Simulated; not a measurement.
# NaWN2: a trial structure relaxed

Aim: relax a trial structure of NaWN2 and see where it ends.

Method: DFT PBE, scalar-relativistic, plane waves, PAW.

1 further run of the same task is left out (set aside as unsound or not needed).

### 1 The structure to begin with

Symmetry: P4/mmm, No. 123, tetragonal system. The conventional cell has a = 4.059 Å, b = 4.059 Å, c = 3.126 Å, α = 90.00°, β = 90.00°, γ = 90.00°. Na (site symmetry 4/mmm) is surrounded by 8 N at 2.56 Å. W (site symmetry 4/mmm) is surrounded by 4 N at 2.03 Å. N (site symmetry mmm) is surrounded by 2 W at 2.03 Å and 4 Na at 2.56 Å.

Structure file:

```cif
data_structure
_symmetry_space_group_name_H-M 'P 1'
_symmetry_Int_Tables_number 1
_cell_length_a 4.0590
_cell_length_b 4.0590
_cell_length_c 3.1264
_cell_angle_alpha 90.000
_cell_angle_beta 90.000
_cell_angle_gamma 90.000
_cell_volume 51.51
loop_
_atom_site_label
_atom_site_type_symbol
_atom_site_fract_x
_atom_site_fract_y
_atom_site_fract_z
_atom_site_occupancy
Na1 Na 0.50000 0.50000 0.50000 1
W1 W 0.00000 0.00000 0.00000 1
N1 N 0.50000 0.00000 0.00000 1
N2 N 0.00000 0.50000 0.00000 1
```

A structure generator made this guess: perovskite family, infinite layers (P4/mmm, No. 123). Lengths come from tabulated atomic sizes and are only a guess.

### 2 The guess as it stands, on a coarse mesh

input.yaml reads:

```yaml
crystal:
  lattice:
    - [4.059, 0.0, 0.0]
    - [0.0, 4.059, 0.0]
    - [0.0, 0.0, 3.12642272]
  atoms:
    - { symbol: Na, position: [0.5, 0.5, 0.5] }
    - { symbol: W, position: [0.0, 0.0, 0.0] }
    - { symbol: "N", position: [0.5, 0.0, 0.0] }
    - { symbol: "N", position: [0.0, 0.5, 0.0] }
basis:
  ecutwfc: 420
kpoints:
  mp_grid: { grid: [4, 4, 6] }
hamiltonian:
  xc: pbe
scf:
  occupations: { method: gaussian, width: 0.1 }
  lower_state_search: "off"
output:
  forces: true
  stress: true
  eigenvalues: true
```

On the command line:

```bash
$ dft run input.yaml --threads 1 --pin off --max-ram 2048MiB --backend cpu --events-out ev --progress --plain --runs-dir out
```

Standard output (excerpt; [...] marks lines left out):

```text
Warning: RAYON_NUM_THREADS=1 ignored (pool sized by the plan → 1); use --threads N
[...]
Pseudopotentials: kind: paw
Pseudopotential: Na, paw, valence charge 9, recommended cutoff 420 eV (normal), Na.paw
Pseudopotential: W, paw, valence charge 14, recommended cutoff 420 eV (normal), W.paw
Pseudopotential: N, paw, valence charge 5, recommended cutoff 420 eV (normal), N.paw
Functional definition: PBE
[...]
Crystal: 4 atoms, lattice volume = 51.509 Å³
Basis set: ecut = 420 eV, 995 PW (Γ), exchange–correlation on 60×60×48 points (8 copies of the dense FFT grid, shifted against one another)
Bands: 21, of which v1, the nominal top of the filled ones, is band 17 counted from 1 (16 counted from 0)
Symmetry: 16 space group operations
[...]
SCF converged after 7 iterations
Free energy (F): -12639.063324 eV
[...]
E sigma→0 (E₀):  -12639.054301 eV
Entropy (-TS):   -0.018045 eV (-4.511 meV/atom)
Fermi energy:    9.849227 eV
[...]
--- Forces (eV/Å), atoms counted from 1 ---
  atom   1  Na     0.00000000     0.00000000     0.00000000
  atom   2  W     -0.00000000     0.00000000     0.00000000
  atom   3  N      0.00000000     0.00000000     0.00000000
  atom   4  N      0.00000000    -0.00000000     0.00000000
[...]
--- Stress (GPa, compression-positive) ---
      -16.427172       0.000000       0.000000
        0.000000     -16.427172       0.000000
        0.000000       0.000000       1.583999
  P = ⅓ Tr σ = -10.4234 GPa (-104.234 kbar)
--- Band table (eV; the first three rows and the last of 24) ---
[... band rows left out ...]
[...]
```

It took 0.85 s on 1 thread of Intel Xeon 6975P-C (Granite Rapids), shared host; peak memory 0.38 GiB.

From the probe: pressure -10.4 GPa, largest force 0.00 eV/Å, gap on this mesh none (metal). A cheap, loose relaxation comes first.

(Continued in part 2 of 4.)
